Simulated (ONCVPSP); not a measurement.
**Os: generating and testing an ONCV potential**

Do these settings give a usable potential? It is generated, then checked for transferability, scattering, ghosts and hardness.

Program: ONCVPSP 4.0.1. Reference atom: PBE, scalar-relativistic, spherical and spin-unpolarised. All values are calculated.

**1. The atom and the settings**

Typed settings, in words:

* element: osmium (Os, Z = 76)
* type: optimised norm-conserving Vanderbilt (ONCV)
* frozen core: [Kr] 4d10
* valence charge: 30
* reference configuration: 4f14 5s2 5p6 5d6 6s2
* partial waves: 5s+6s: rc 1.60 bohr, ncon 5, nbas 9, qcut 8.9 1/bohr, 2 projectors; 5p: rc 1.50 bohr, ncon 3, nbas 6, qcut 9.9 1/bohr, 1 projector; 5d: rc 2.30 bohr, ncon 4, nbas 8, qcut 5.5 1/bohr, 3 projectors, debl 0.7 Ha; 4f: rc 0.75 bohr, ncon 3, nbas 7, qcut 22.9 1/bohr, 3 projectors, debl 2.2 Ha
* local potential: polynomial inside 0.75 bohr (lpopt 3, dvloc0 1 Ha)
* core correction: Teter function fitted to the true core (icmod 2), fcfact 0.4

**2. The generation run**

Os.dat reads:

```
# ATOM AND REFERENCE CONFIGURATION
# atsym  z   nc   nv     iexc    psfile
  Os 76.00    9    5        4      upf
#
#   n    l    f
    1    0    2.00
    2    0    2.00
    2    1    6.00
    3    0    2.00
    3    1    6.00
    3    2   10.00
    4    0    2.00
    4    1    6.00
    4    2   10.00
    4    3   14.00
    5    0    2.00
    5    1    6.00
    5    2    6.00
    6    0    2.00
#
# PSEUDOPOTENTIAL AND OPTIMIZATION
# lmax
    3
#
#   l,   rc,      ep,       ncon, nbas, qcut
    0    1.60    0.00    5    9    8.90
    1    1.50    0.00    3    6    9.90
    2    2.30    0.00    4    8    5.50
    3    0.75    0.00    3    7   22.90
#
# LOCAL POTENTIAL
# lloc, lpopt,  rc(5),   dvloc0
    4    3    0.75    1.00
#
# VANDERBILT-KLEINMAN-BYLANDER PROJECTORs
# l, nproj, debl
    0    2    3.50
    1    1    0.50
    2    3    0.70
    3    3    2.20
#
# MODEL CORE CHARGE
# icmod, fcfact, rcfact
    2    0.40    0.85
#
# LOG DERIVATIVE ANALYSIS
# epsh1, epsh2, depsh
   -5.00    5.00    0.04
#
# OUTPUT GRID
# rlmax, drl
    6.00    0.01
#
# TEST CONFIGURATIONS
# ncnf
    4
# nvcnf
#   n    l    f
    5
    4    3   14.00
    5    0    2.00
    5    1    6.00
    5    2    6.00
    6    0    1.00
#
    5
    4    3   14.00
    5    0    2.00
    5    1    6.00
    5    2    6.00
    6    0    0.00
#
    5
    4    3   14.00
    5    0    2.00
    5    1    6.00
    5    2    5.00
    6    0    0.00
#
    5
    4    3   14.00
    5    0    2.00
    5    1    6.00
    5    2    6.50
    6    0    1.50
#
```

Started as:

```console
$ oncvpsp.x < Os.dat > Os.out
```

What the program wrote to Os.out (without the consistency checks and plot data):

```text
ONCVPSP  (Optimized Norm-Conservinng Vanderbilt PSeudopotential)
scalar-relativistic version 4.0.1

#   n    l    f        energy (Ha)
    1    0    2.00    -2.7150734E+03
    2    0    2.00    -4.7284937E+02
    2    1    6.00    -4.1167993E+02
    3    0    2.00    -1.1003926E+02
    3    1    6.00    -9.2081844E+01
    3    2   10.00    -7.2038625E+01
    4    0    2.00    -2.3222497E+01
    4    1    6.00    -1.7333919E+01
    4    2   10.00    -1.0027450E+01
    4    3   14.00    -1.9101812E+00
    5    0    2.00    -3.3644808E+00
    5    1    6.00    -1.8683286E+00
    5    2    6.00    -2.2987448E-01
    6    0    2.00    -2.2589415E-01

Reference configufation results
  iterations    27
  all-electron total energy (Ha)   -1.72538533D+04

Begin loop to  construct optimized pseudo wave functions
and semi-local pseudopoentials for all angular momenta

Calculating optimized projector #   1

 for l=   0

    Fraction of norm inside rc  0.950494
    Optimizing pswf for qcut=   8.91 a_B^-1,  ecut=  39.67 Ha
    Residual kinetic energy error=  3.21D-06 Ha

    Energy error per electron        Cutoff
         Ha          eV             Ha
         0.01000     0.27211       23.69
         0.00100     0.02721       29.35
         0.00010     0.00272       33.75
         0.00001     0.00027       38.05

Calculating optimized projector #   2

 for l=   0

    Fraction of norm inside rc  0.062891
    Optimizing pswf for qcut=   8.91 a_B^-1,  ecut=  39.67 Ha
    Residual kinetic energy error=  1.27D-06 Ha

    Energy error per electron        Cutoff
         Ha          eV             Ha
         0.01000     0.27211       19.24
         0.00100     0.02721       26.36
         0.00010     0.00272       31.95
         0.00001     0.00027       36.42

Calculating optimized projector #   1

 for l=   1

    Fraction of norm inside rc  0.814968
    Optimizing pswf for qcut=   9.90 a_B^-1,  ecut=  49.03 Ha
    Residual kinetic energy error=  8.62D-07 Ha

    Energy error per electron        Cutoff
         Ha          eV             Ha
         0.01000     0.27211       25.19
         0.00100     0.02721       33.18
         0.00010     0.00272       39.22
         0.00001     0.00027       44.02

   Wellstate for l =  2  n =  6
     eigenvalue =   0.4701
     asymptotic potential =   0.9701
     half-point radius =  4.9284

   Wellstate for l =  2  n =  7
     eigenvalue =   1.1701
     asymptotic potential =   1.6701
     half-point radius =  5.3166

Calculating optimized projector #   1

 for l=   2

    Fraction of norm inside rc  0.777555
    Optimizing pswf for qcut=   5.49 a_B^-1,  ecut=  15.09 Ha
    Residual kinetic energy error=  9.36D-05 Ha

    Energy error per electron        Cutoff
         Ha          eV             Ha
         0.01000     0.27211       10.43
         0.00100     0.02721       12.83
         0.00010     0.00272       15.02
         0.00001     0.00027       41.13

Calculating optimized projector #   2

 for l=   2

    Fraction of norm inside rc  0.137053
    Optimizing pswf for qcut=   5.49 a_B^-1,  ecut=  15.09 Ha
    Residual kinetic energy error=  7.67D-05 Ha

    Energy error per electron        Cutoff
         Ha          eV             Ha
         0.01000     0.27211        9.76
         0.00100     0.02721       12.59
         0.00010     0.00272       14.82
         0.00001     0.00027       22.85

Calculating optimized projector #   3

 for l=   2

    Fraction of norm inside rc  0.112729
    Optimizing pswf for qcut=   5.49 a_B^-1,  ecut=  15.09 Ha
    Residual kinetic energy error=  1.72D-04 Ha

    Energy error per electron        Cutoff
         Ha          eV             Ha
         0.01000     0.27211       10.39
         0.00100     0.02721       13.19
         0.00010     0.00272       16.03
         0.00001     0.00027       23.54

   Wellstate for l =  3  n =  5
     eigenvalue =   0.2898
     asymptotic potential =   0.7898
     half-point radius = 10.4061

   Wellstate for l =  3  n =  6
     eigenvalue =   2.4898
     asymptotic potential =   2.9898
     half-point radius =  3.2085

Calculating optimized projector #   1

 for l=   3

    Fraction of norm inside rc  0.807058
    Optimizing pswf for qcut=  22.88 a_B^-1,  ecut= 261.81 Ha
    Residual kinetic energy error=  1.11D-05 Ha

    Energy error per electron        Cutoff
         Ha          eV             Ha
         0.01000     0.27211      199.05
         0.00100     0.02721      223.45
         0.00010     0.00272      242.57
         0.00001     0.00027      265.28

Calculating optimized projector #   2

 for l=   3

    Fraction of norm inside rc  0.000311
    Optimizing pswf for qcut=  22.88 a_B^-1,  ecut= 261.81 Ha
    Residual kinetic energy error=  9.74D-09 Ha

    Energy error per electron        Cutoff
         Ha          eV             Ha
         0.01000     0.27211       46.31
         0.00100     0.02721      117.23
         0.00010     0.00272      163.23
         0.00001     0.00027      197.71

Calculating optimized projector #   3

 for l=   3

    Fraction of norm inside rc  0.023617
    Optimizing pswf for qcut=  22.88 a_B^-1,  ecut= 261.81 Ha
    Residual kinetic energy error=  2.16D-06 Ha

    Energy error per electron        Cutoff
         Ha          eV             Ha
         0.01000     0.27211      168.31
         0.00100     0.02721      203.28
         0.00010     0.00272      229.85
         0.00001     0.00027      249.73

Construct Vanderbilt / Kleinmman-Bylander projectors

B matrix Hermiticity error, ll=   0
   1   2    4.8030E-04

  Orthonormal projector coefficients  2.3525E+01  2.1607E+00

B matrix Hermiticity error, ll=   2
   1   2    6.7281E-05
   1   3   -1.2004E-04
   2   3    3.6932E-05

  Orthonormal projector coefficients  8.3399E+00 -2.2460E+00 -1.7438E+00

B matrix Hermiticity error, ll=   3
   1   2    6.3140E-05
   1   3   -1.1685E-03
   2   3    1.3302E-05

  Orthonormal projector coefficients -6.5889E+01 -2.9831E+01 -6.1167E+00

Model core correction analysis
  based on d2Exc/dn_idn_j

d2excae - all-electron derivatives

   -2.739773D-02   -1.131001D-02   -7.788487D-03   -2.829859D-03
   -8.601067D-04
   -1.130988D-02   -2.942453D-02   -2.551089D-02   -1.189191D-02
   -1.608803D-03
   -7.788411D-03   -2.551092D-02   -2.531714D-02   -1.535419D-02
   -2.429024D-03
   -2.829842D-03   -1.189194D-02   -1.535422D-02   -1.778381D-02
   -1.114604D-02
   -8.601015D-04   -1.608733D-03   -2.428772D-03   -1.114473D-02
   -2.362596D-02

d2excps - pseudofunction derivatives with no core correction

   -5.254673D-02   -1.550584D-02   -9.724322D-03   -2.569820D-03
   -1.290067D-03
   -1.550573D-02   -3.127198D-02   -2.695573D-02   -1.198496D-02
   -1.778797D-03
   -9.724275D-03   -2.695582D-02   -2.623762D-02   -1.548653D-02
   -2.559909D-03
   -2.569810D-03   -1.198501D-02   -1.548655D-02   -1.847991D-02
   -1.121433D-02
   -1.290073D-03   -1.778740D-03   -2.559664D-03   -1.121304D-02
   -2.361706D-02

rms 2nd derivative error    5.233571E-03

amplitude prefactor, scale prefactor
    7.1518    1.2555

d2excps - pseudofunction derivatives with core correction

   -3.443270D-02   -1.228821D-02   -8.164614D-03   -2.361636D-03
   -9.483019D-04
   -1.228808D-02   -2.868883D-02   -2.555675D-02   -1.180041D-02
   -1.526931D-03
   -8.164536D-03   -2.555679D-02   -2.550727D-02   -1.542065D-02
   -2.418541D-03
   -2.361619D-03   -1.180043D-02   -1.542065D-02   -1.849983D-02
   -1.118988D-02
   -9.482976D-04   -1.526861D-03   -2.418294D-03   -1.118859D-02
   -2.359318D-02

rms 2nd derivative error    1.459862E-03

Pseudoatom total energy -441.106523

Diagnostic tests using Vanderbilt-Kleinman-Bylander pseudopotentials
  1 or more projectors used as specified by nproj input data

   l    rcore       rmatch      e in        delta e   norm test  slope test

   0   1.6083050   1.6571367  -3.3644808   0.0000187   1.0002703   1.0002618
   0   1.6083050   1.6571367  -0.2258941   0.0000066   1.0000531   1.0000378

   1   1.5058809   1.5516028  -1.8683286  -0.0000177   0.9999931   1.0000053

   2   2.3027525   2.3726691  -0.2298745  -0.0000020   1.0000846   1.0000878
   2   2.3027525   2.3726691   0.4701255  -0.0000011   1.0001997   1.0001997
   2   2.3027525   2.3726691   1.1701255   0.0000106   1.0002015   1.0002015

   3   0.7523586   0.7752018  -1.9101812  -0.0001337   1.0006456   1.0005962
   3   0.7523586   0.7752018   0.2898188  -0.0000981   1.0009937   1.0009937
   3   0.7523586   0.7752018   2.4898188   0.0000327   1.0011574   1.0011574

 Testing for bound ghosts
   n   l    E NL Schr. Eq   E Basis Diag.   E Cutoff

       0                       -6.462453    135.70  WARNING - GHOST(-)
   1   0       -3.364462       -3.364456    135.70
   2   0       -0.225888       -0.172158    135.70

   2   1       -1.868346       -1.868178     44.02

   3   2       -0.229877       -0.229497     83.67

   4   3       -1.910315       -1.907410    687.25

 Testing for highly-localized positive-energy ghosts
       l    <radius>/rc     E Basis Diag.   E Cutoff

       1        0.580866       -0.108982     44.02  WARNING - GHOST(+)

       2        0.973766        5.275564     83.67  WARNING - GHOST(+)

Test configuration 0

   n   l     f        eae           eps        diff
   1   0  2.0000-2715.07338289
   2   0  2.0000 -472.84936549
   2   1  6.0000 -411.67992553
   3   0  2.0000 -110.03926245
   3   1  6.0000  -92.08184394
   3   2 10.0000  -72.03862519
   4   0  2.0000  -23.22249729
   4   1  6.0000  -17.33391857
   4   2 10.0000  -10.02745036
   4   3 14.0000   -1.91018119   -1.91031484   -1.34D-04
   5   0  2.0000   -3.36448080   -3.36446212    1.87D-05
   5   1  6.0000   -1.86832863   -1.86834637   -1.77D-05
   5   2  6.0000   -0.22987448   -0.22987653   -2.05D-06
   6   0  2.0000   -0.22589415   -0.22588758    6.57D-06

    Total energies and differences
      AE_ref= -1.72538533D+04  AE_tst= -1.72538533D+04  dif=  0.00D+00
      PS_ref= -4.41106523D+02  PS_tst= -4.41106523D+02  dif= -3.41D-13
      PSP excitation error=  3.41D-13

Test configuration 1

   n   l     f        eae           eps        diff
   1   0  2.0000-2715.37036965
   2   0  2.0000 -473.14411200
   2   1  6.0000 -411.97472877
   3   0  2.0000 -110.33436812
   3   1  6.0000  -92.37695357
   3   2 10.0000  -72.33356469
   4   0  2.0000  -23.51781572
   4   1  6.0000  -17.62919982
   4   2 10.0000  -10.32261326
   4   3 14.0000   -2.20533468   -2.20811376   -2.78D-03
   5   0  2.0000   -3.66027807   -3.66106134   -7.83D-04
   5   1  6.0000   -2.16520566   -2.16562381   -4.18D-04
   5   2  6.0000   -0.51959560   -0.51977373   -1.78D-04
   6   0  1.0000   -0.48294298   -0.48292435    1.86D-05

    Total energies and differences
      AE_ref= -1.72538533D+04  AE_tst= -1.72535014D+04  dif=  3.52D-01
      PS_ref= -4.41106523D+02  PS_tst= -4.40754456D+02  dif=  3.52D-01
      PSP excitation error= -1.10D-04

Test configuration 2

   n   l     f        eae           eps        diff
   1   0  2.0000-2715.70820885
   2   0  2.0000 -473.47894437
   2   1  6.0000 -412.30964734
   3   0  2.0000 -110.66934890
   3   1  6.0000  -92.71194032
   3   2 10.0000  -72.66837248
   4   0  2.0000  -23.85293710
   4   1  6.0000  -17.96426499
   4   2 10.0000  -10.65750964
   4   3 14.0000   -2.54008427   -2.54605694   -5.97D-03
   5   0  2.0000   -3.99490762   -3.99678580   -1.88D-03
   5   1  6.0000   -2.50006319   -2.50109695   -1.03D-03
   5   2  6.0000   -0.84242710   -0.84290028   -4.73D-04

    Total energies and differences
      AE_ref= -1.72538533D+04  AE_tst= -1.72528797D+04  dif=  9.74D-01
      PS_ref= -4.41106523D+02  PS_tst= -4.40132609D+02  dif=  9.74D-01
      PSP excitation error= -3.48D-04

Test configuration 3

   n   l     f        eae           eps        diff
   1   0  2.0000-2716.21560750
   2   0  2.0000 -473.98818263
   2   1  6.0000 -412.81890238
   3   0  2.0000 -111.17600786
   3   1  6.0000  -93.21860051
   3   2 10.0000  -73.17551167
   4   0  2.0000  -24.35850478
   4   1  6.0000  -18.46982775
   4   2 10.0000  -11.16310435
   4   3 14.0000   -3.04472012   -3.04433950    3.81D-04
   5   0  2.0000   -4.49186805   -4.49175769    1.10D-04
   5   1  6.0000   -2.98701657   -2.98691187    1.05D-04
   5   2  5.0000   -1.28566109   -1.28503518    6.26D-04

    Total energies and differences
      AE_ref= -1.72538533D+04  AE_tst= -1.72518196D+04  dif=  2.03D+00
      PS_ref= -4.41106523D+02  PS_tst= -4.39072285D+02  dif=  2.03D+00
      PSP excitation error= -5.68D-04

Test configuration 4

   n   l     f        eae           eps        diff
   1   0  2.0000-2715.02823191
   2   0  2.0000 -472.80215760
   2   1  6.0000 -411.63277176
   3   0  2.0000 -109.99260243
   3   1  6.0000  -92.03518764
   3   2 10.0000  -71.99177799
   4   0  2.0000  -23.17604318
   4   1  6.0000  -17.28742325
   4   2 10.0000   -9.98084056
   4   3 14.0000   -1.86367693   -1.86673115   -3.05D-03
   5   0  2.0000   -3.31950591   -3.32032774   -8.22D-04
   5   1  6.0000   -1.82636933   -1.82676904   -4.00D-04
   5   2  6.5000   -0.20030249   -0.20048086   -1.78D-04
   6   0  1.5000   -0.21233840   -0.21222980    1.09D-04

    Total energies and differences
      AE_ref= -1.72538533D+04  AE_tst= -1.72538513D+04  dif=  2.00D-03
      PS_ref= -4.41106523D+02  PS_tst= -4.41104532D+02  dif=  1.99D-03
      PSP excitation error=  4.77D-06
```

It took 7.8 s on 1 thread of Intel Xeon 6975P-C, shared host.

Partial waves on a coarse radial grid (AE all-electron, PS pseudo):

```csv
r (bohr),5d AE,5d PS,5p AE,5p PS
0.115,0.2437,0.0022,0.3179,0.0153
0.230,-0.1005,0.0170,-0.0597,0.0674
0.345,-0.3603,0.0545,-0.5620,0.1691
0.460,-0.2919,0.1201,-0.3672,0.3257
0.575,-0.0599,0.2131,0.1207,0.5243
0.690,0.1977,0.3266,0.5748,0.7326
0.805,0.4189,0.4496,0.8823,0.9107
0.920,0.5854,0.5693,1.0406,1.0270
1.035,0.6983,0.6737,1.0826,1.0680
1.150,0.7658,0.7541,1.0471,1.0408
1.265,0.7980,0.8055,0.9661,0.9650
1.380,0.8043,0.8271,0.8632,0.8632
1.495,0.7924,0.8219,0.7538,0.7538
1.610,0.7682,0.7957,0.6474,0.6474
1.725,0.7362,0.7561,0.5490,0.5490
1.840,0.6995,0.7106,0.4612,0.4612
1.955,0.6606,0.6649,0.3845,0.3845
2.070,0.6208,0.6218,0.3187,0.3187
2.185,0.5813,0.5813,0.2630,0.2630
2.300,0.5428,0.5428,0.2162,0.2162
2.415,0.5058,0.5057,0.1771,0.1771
2.530,0.4704,0.4704,0.1447,0.1447
2.645,0.4369,0.4368,0.1180,0.1180
2.760,0.4053,0.4052,0.0961,0.0961
2.875,0.3756,0.3755,0.0781,0.0781
2.990,0.3478,0.3477,0.0633,0.0633
```

Densities times 4π (e/bohr³); a dash where the program caps the true core:

```csv
r (bohr),pseudo valence,true core,model core
0.115,3.454,–,366.8
0.345,208.2,404.3,213.4
0.575,76.95,93.42,67.72
0.805,27.58,9.769,9.723
1.035,14.58,0.8881,0.3192
1.265,7.67,0.08125,0.006003
1.495,3.927,0.007681,0.001134
1.725,2.051,0.0007496,0.0003708
1.955,1.14,7.538e-05,6.973e-06
2.185,0.6917,7.775e-06,3.534e-05
2.415,0.4462,8.044e-07,0
2.645,0.2975,1e-07,0
2.875,0.2021,0,0
```

**3. Transferability, from the output's test configurations**

The tests as a table, with energies relative to 4f14 5s2 5p6 5d6 6s2.

| valence configuration | charge | ΔE all-electron (eV) | error AE − PS (meV) |
| --- | --- | --- | --- |
| 4f14 5s2 5p6 5d6 6s1 | +1 | 9.577 | -3.0 |
| 4f14 5s2 5p6 5d6 6s0 | +2 | 26.492 | -9.5 |
| 4f14 5s2 5p6 5d5 6s0 | +3 | 55.339 | -15 |
| 4f14 5s2 5p6 5d6.5 6s1.5 | 0 | 0.054 | +0.1 |

**4. Does it scatter like the atom?**

Taken from the files of the generation run. The phase is arctan(r·R′/R) of the radial function R, unwrapped, with energies in Ha. A pole is an energy at which the radial function vanishes at the test radius. The pseudo phase is shifted by a multiple of π to meet the all-electron one at the reference energy. Levels narrower than the energy grid can be missing from the poles. The last column is the largest difference on the grid between −0.5 and +0.5 Ha.

| channel | radius (bohr) | reference (Ha) | poles AE | poles PS | window around the reference with phases within 0.05 rad (Ha) | largest difference near zero (rad) |
| --- | --- | --- | --- | --- | --- | --- |
| s | 1.63 | -0.23 | -2.89 | -2.89 | the whole range | 0.000 |
| p | 1.52 | -1.87 | -0.55 | -0.71, 0.35 | below -0.5 | 3.032 |
| d | 2.33 | -0.23 | 0.17, 4.41 | 0.17, 4.34 | the whole range | 0.000 |
| f | 0.76 | -1.91 | 1.04 | 1.04 | the whole range | 0.000 |

Phases (rad) along the scan:

```csv
E (Ha),p AE,p PS,d AE,d PS
-4.96,1.168,1.164,1.411,1.411
-4.48,1.097,1.090,1.401,1.401
-4.00,0.978,0.968,1.388,1.388
-3.52,0.748,0.732,1.373,1.373
-3.04,0.228,0.202,1.353,1.353
-2.56,-0.612,-0.624,1.327,1.327
-2.08,-1.124,-1.125,1.287,1.287
-1.60,-1.354,-1.355,1.221,1.221
-1.12,-1.478,-1.485,1.074,1.074
-0.64,-1.559,-1.587,0.414,0.414
-0.16,-1.620,-1.931,-1.292,-1.292
0.32,-1.672,-4.704,-1.642,-1.642
0.80,-1.721,-4.788,-1.840,-1.840
1.28,-1.774,-4.842,-2.184,-2.184
1.76,-1.836,-4.894,-3.354,-3.354
2.24,-1.917,-4.950,-4.240,-4.240
2.72,-2.033,-5.021,-4.479,-4.479
3.20,-2.222,-5.120,-4.583,-4.584
3.68,-2.567,-5.274,-4.646,-4.648
4.16,-3.151,-5.546,-4.692,-4.696
4.64,-3.740,-6.046,-4.731,-4.742
```

**5. Convergence and ghost test**

Read off the output, the cutoffs (Ha) at which the residual kinetic energy of the hardest occupied pseudo-wave falls to 1 and 0.1 mHa per electron: 223 Ha and 243 Ha.

The program's own ghost test: GHOST(-) flagged for s at -175.9 eV; GHOST(+) flagged for p at -2.97 eV, d at 143.6 eV.

Cutoff (Ha) at which the first wave of each channel reaches a given error (Ha per electron):

```csv
error,s,p,d,f
1.0e-02,23.7,25.2,10.4,199.1
3.2e-03,26.7,29.5,11.7,212.1
1.0e-03,29.3,33.2,12.8,223.5
3.2e-04,31.8,36.5,13.9,233.5
1.0e-04,33.7,39.2,15.0,242.6
3.2e-05,35.7,41.7,26.0,251.0
1.0e-05,38.1,44.0,41.1,265.3
```

**6. Results**

| quantity | value |
| --- | --- |
| cutoffs for 1 and 0.1 mHa per electron, occupied waves | 223 Ha and 243 Ha |
| bound ghosts | s at -175.85 eV |
| GHOST(+) flags | p at -3 eV, d at 144 eV |
| largest test error (AE − PS) | -15 meV, for 4f14 5s2 5p6 5d5 6s0 |
| largest phase difference near zero energy, channels read | 3.032 rad |
| rms error of d²Exc/dn², without and with the model core | 5.23 and 1.46 mHa |

**Reading.** It has a bound ghost (s), a state that the atom doesn't have, and that rules the file out. By total energies transferability is good: the largest error is 15 meV on 55.3 eV, for 4f14 5s2 5p6 5d5 6s0. Atomic tests can pass in spite of a ghost, since they solve only for the levels asked. It counts as very hard, with 223 Ha needed at the looser tolerance. At the looser tolerance the 4f wave is the slowest; 5p needs 33 Ha. Of the channels read, p scatters worst near zero energy, by up to 3.03 rad. A step near π is an extra or missing state, not a misfit of shape. The pseudo curves have a pole with no partner nearby in the atom's: p at 0.35 Ha. The program also flags highly localised states, GHOST(+) (p, d).
